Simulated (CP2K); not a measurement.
# CuNH3Cl (SMILES [NH3+][Cu-][Cl]) at PM6

Aim: the vertical electron affinity of CuNH3Cl at PM6, from 2 runs. 

Program for the calculation: CP2K 2026.2.

1 further run of the same task is left out (set aside as unsound or not needed).

**1. The system as given**

CuNH3Cl: 6 atoms, total charge 0, spin state singlet. SMILES: `[NH3+][Cu-][Cl]`. The shape comes from GFN2-xTB, which is rough for such elements, and wasn't checked as a minimum.

Bond lengths: N1–Cu2 1.911 Å, Cu2–Cl3 2.046 Å, N1–H4 1.016 Å, N1–H5 1.016 Å, N1–H6 1.016 Å. Angles: N1–Cu2–Cl3 179.9°, Cu2–N1–H4 109.6°, Cu2–N1–H5 109.4°, Cu2–N1–H6 109.3°, H4–N1–H5 109.5°, H4–N1–H6 109.5°, H5–N1–H6 109.5°.

**2. Energy and forces at PM6**

File molecule.xyz:

```xyz
6

N     -0.773870    -0.046980     0.231330
Cu     1.053650     0.062130    -0.316490
Cl     3.011170     0.180940    -0.901370
H     -1.102290    -1.003480     0.132760
H     -1.337810     0.567240    -0.349330
H     -0.850860     0.240160     1.203090
```

File qs.inp:

```
&GLOBAL
  PROJECT_NAME qs
  RUN_TYPE ENERGY_FORCE
  PRINT_LEVEL MEDIUM
&END
&FORCE_EVAL
  METHOD QUICKSTEP
  &DFT
    CHARGE 0
    MULTIPLICITY 1
    &QS
      METHOD PM6
      EPS_DEFAULT 1.0E-10
      &SE
        &COULOMB
          CUTOFF [angstrom] 50
          RC_RANGE [angstrom] 0
        &END
        &EXCHANGE
          CUTOFF [angstrom] 50
          RC_RANGE [angstrom] 0
        &END
      &END
    &END
    ! isolated system
    &POISSON
      PERIODIC NONE
      POISSON_SOLVER ANALYTIC
    &END
    &SCF
      SCF_GUESS ATOMIC
      EPS_SCF 1.0E-07
      MAX_SCF 80
      &DIAGONALIZATION
        ALGORITHM STANDARD
      &END
      &MIXING
        METHOD DIRECT_P_MIXING
        ALPHA 0.4
      &END
    &END
    &PRINT
      &MOMENTS
        PERIODIC F
        REFERENCE COM
        MAX_MOMENT 1
      &END
      &MO ON
        ENERGIES T
        OCCUPATION_NUMBERS T
        NDIGITS 6
        &EACH
          QS_SCF 0
        &END
        ADD_LAST NUMERIC
      &END
      &HIRSHFELD OFF
      &END
    &END
  &END
  &SUBSYS
    ! box in angstrom
    &CELL
      ABC [angstrom] 12.3 9.6 10.1
      PERIODIC NONE
    &END
    &TOPOLOGY
      COORD_FILE_NAME molecule.xyz
      COORD_FILE_FORMAT XYZ
      &CENTER_COORDINATES
      &END
    &END
  &END
  ! extra output
  &PRINT
    &FORCES ON
    &END
  &END
&END
```

Command:

```sh
$ OMP_NUM_THREADS=1 cp2k.psmp -i qs.inp -o qs.out
```

Standard output:

```text
CP2K| version string:                                       CP2K version 2026.2
[...]
 GLOBAL| Method name                                                        CP2K
[...]
 GLOBAL| Run type                                                   ENERGY_FORCE
[...]
                             - Atoms:                                          6
[...]
                             - Spherical basis functions:                     25
[...]
 Number of electrons:                                                         26
[...]
     1 P_Mix/Diag. 0.40E+00    0.0     1.02099374       -38.5197807640 -3.85E+01
[...]
    16 DIIS/Diag.  0.38E-07    0.0     0.00000009       -41.7003590259 -1.13E-12
  *** SCF run converged in    16 steps ***
  Core-core repulsion energy [eV]:                           1349.46292338063063
  Core Hamiltonian energy [eV]:                             -1948.40739367610763
  Two-electron integral energy [eV]:                        -1071.56001223089925
  Electronic energy [eV]:                                   -2484.18739979155725
  Total energy [eV]:                                        -1134.72447641092663
  Atomic reference energy [eV]:                              1134.63179016520121
  Heat of formation [kcal/mol]:                                -2.13739577225277
[...]
 SE_DIPOLE| Moment [Debye]          8.84143641       0.52883029      -2.64843225
 SE_DIPOLE| Derivative [a.u.]       0.00000000       0.00000000       0.00000000
 ENERGY| Total FORCE_EVAL ( QS ) energy [hartree]            -41.700359025934887
 FORCES| Atomic forces [hartree/bohr]
 FORCES|   Atom     x               y               z               |f|
 FORCES|      1 -2.21345900E-03 -5.49197501E-05  7.27079119E-04   2.33046368E-03
 FORCES|      2  2.36277576E-02  1.32741194E-03 -7.14363965E-03   2.47197196E-02
 FORCES|      3  1.25837141E-02  7.61669409E-04 -3.76356318E-03   1.31565348E-02
 FORCES|      4 -1.12441856E-02 -1.34379458E-04  3.49119602E-03   1.17744731E-02
 FORCES|      5 -1.12258875E-02 -1.01992556E-03  3.71910441E-03   1.18698161E-02
 FORCES|      6 -1.15279396E-02 -8.79856590E-04  2.96982328E-03   1.19368082E-02
 FORCES| Sum    -4.99600361E-16 -2.32452946E-16 -2.22044605E-16
 FORCES| Total atomic force                                       5.94086441E-16
[...]
```

Wall time 0.48 s (1 thread of Arm Neoverse N1, shared host); peak memory 0.14 GiB.

**3. The doublet anion at the same level**

molecule.xyz is that of step 2.

File run.inp:

```
&GLOBAL
 PROJECT run
 RUN_TYPE ENERGY_FORCE
 PRINT_LEVEL MEDIUM
&END GLOBAL

&FORCE_EVAL
 METHOD Quickstep
 &DFT
  CHARGE -1
  MULTIPLICITY 2
  UKS T
  &QS
   METHOD PM6
   EPS_DEFAULT 1.0E-10
   &SE
    &COULOMB
     CUTOFF [angstrom] 50
     RC_RANGE [angstrom] 0
    &END COULOMB
    &EXCHANGE
     CUTOFF [angstrom] 50
     RC_RANGE [angstrom] 0
    &END EXCHANGE
   &END SE
  &END QS
  &POISSON
   PERIODIC NONE
   POISSON_SOLVER ANALYTIC
  &END POISSON
  &SCF
   SCF_GUESS ATOMIC
   EPS_SCF 1.0E-07
   MAX_SCF 80
   &DIAGONALIZATION
    ALGORITHM STANDARD
   &END DIAGONALIZATION
   &MIXING
    METHOD DIRECT_P_MIXING
    ALPHA 0.4
   &END MIXING
  &END SCF
  &PRINT
   &MOMENTS
    PERIODIC F
    REFERENCE COM
    MAX_MOMENT 1
   &END MOMENTS
   &MO ON
    ENERGIES T
    OCCUPATION_NUMBERS T
    NDIGITS 6
    &EACH
     QS_SCF 0
    &END EACH
    ADD_LAST NUMERIC
   &END MO
   &HIRSHFELD OFF
   &END HIRSHFELD
  &END PRINT
 &END DFT
 &SUBSYS
  &CELL
   ABC 12.3 9.6 10.1
   PERIODIC NONE
  &END CELL
  &TOPOLOGY
   COORD_FILE_NAME molecule.xyz
   COORD_FILE_FORMAT XYZ
   &CENTER_COORDINATES
   &END CENTER_COORDINATES
  &END TOPOLOGY
 &END SUBSYS
 &PRINT
  &FORCES ON
  &END FORCES
 &END PRINT
&END FORCE_EVAL
```

Command:

```sh
$ OMP_NUM_THREADS=1 cp2k.psmp run.inp > run.out
```

Standard output:

```text
CP2K| version string:                                       CP2K version 2026.2
[...]
 GLOBAL| Method name                                                        CP2K
[...]
 GLOBAL| Run type                                                   ENERGY_FORCE
[...]
                             - Atoms:                                          6
[...]
                             - Spherical basis functions:                     25
[...]
 Number of electrons:                                                         14
[...]
     1 P_Mix/Diag. 0.40E+00    0.0     0.49501579       -38.0076000383 -3.80E+01
[...]
    24 DIIS/Diag.  0.54E-07    0.0     0.00000007       -41.6628591511 -1.14E-13
  *** SCF run converged in    24 steps ***
  Core-core repulsion energy [eV]:                           1349.46292338063063
  Core Hamiltonian energy [eV]:                             -1987.88046820792761
  Two-electron integral energy [eV]:                         -990.57301618837505
  Electronic energy [eV]:                                   -2483.16697630211502
  Total energy [eV]:                                        -1133.70405292148439
  Atomic reference energy [eV]:                              1134.63179016520121
  Heat of formation [kcal/mol]:                                21.39413077921925
[...]
 SE_DIPOLE| Moment [Debye]          3.32445792       0.19944956      -0.99435258
 SE_DIPOLE| Derivative [a.u.]       0.00000000       0.00000000       0.00000000
 ENERGY| Total FORCE_EVAL ( QS ) energy [hartree]            -41.662859151072929
 FORCES| Atomic forces [hartree/bohr]
 FORCES|   Atom     x               y               z               |f|
 FORCES|      1  1.69906651E-02  1.04330013E-03 -5.06855319E-03   1.77612332E-02
 FORCES|      2 -3.29291175E-02 -2.05445243E-03  9.79942932E-03   3.44176753E-02
 FORCES|      3  5.12751297E-02  3.10401280E-03 -1.53296623E-02   5.36075775E-02
 FORCES|      4 -1.18522505E-02 -2.41985697E-02 -1.38912977E-03   2.69810359E-02
 FORCES|      5 -1.78332730E-02  1.51667556E-02 -1.34985780E-02   2.70234659E-02
 FORCES|      6 -5.65115377E-03  6.93895360E-03  2.54864939E-02   2.70119601E-02
 FORCES| Sum     1.66533454E-16  4.51028104E-17  6.93889390E-18
 FORCES| Total atomic force                                       1.72672531E-16
[...]
```

Wall time 0.5 s (1 thread of Arm Neoverse N1, shared host); peak memory 0.14 GiB.

**4. Results**

Level: PM6.

```
                                                  quantity          value
                             singlet CuNH3Cl: total energy   -41.70036 Eh
                            singlet CuNH3Cl: dipole moment         9.24 D
                              singlet CuNH3Cl: HOMO energy       -9.04 eV
singlet CuNH3Cl: heat of formation at this unrelaxed shape  -2.1 kcal/mol
                 singlet CuNH3Cl: largest force on an atom     1.271 eV/Å
                               doublet anion: total energy   -41.66286 Eh
         doublet anion: HOMO energy (highest over α and β)        0.80 eV
  doublet anion: heat of formation at this unrelaxed shape  21.4 kcal/mol
                   doublet anion: largest force on an atom     2.757 eV/Å
         vertical electron affinity (to the doublet anion)      -1.020 eV
```

In words: The anion lies 1.02 eV (98 kJ/mol) above the neutral: the electron isn't bound at this level. The largest force (singlet CuNH3Cl) is 1.27 eV/Å: the shape isn't a stationary point for this species at this level. The HOMO (doublet anion) lies at positive energy, 0.80 eV: the electron is unbound at this level or held by a compact basis; values depend on the basis.
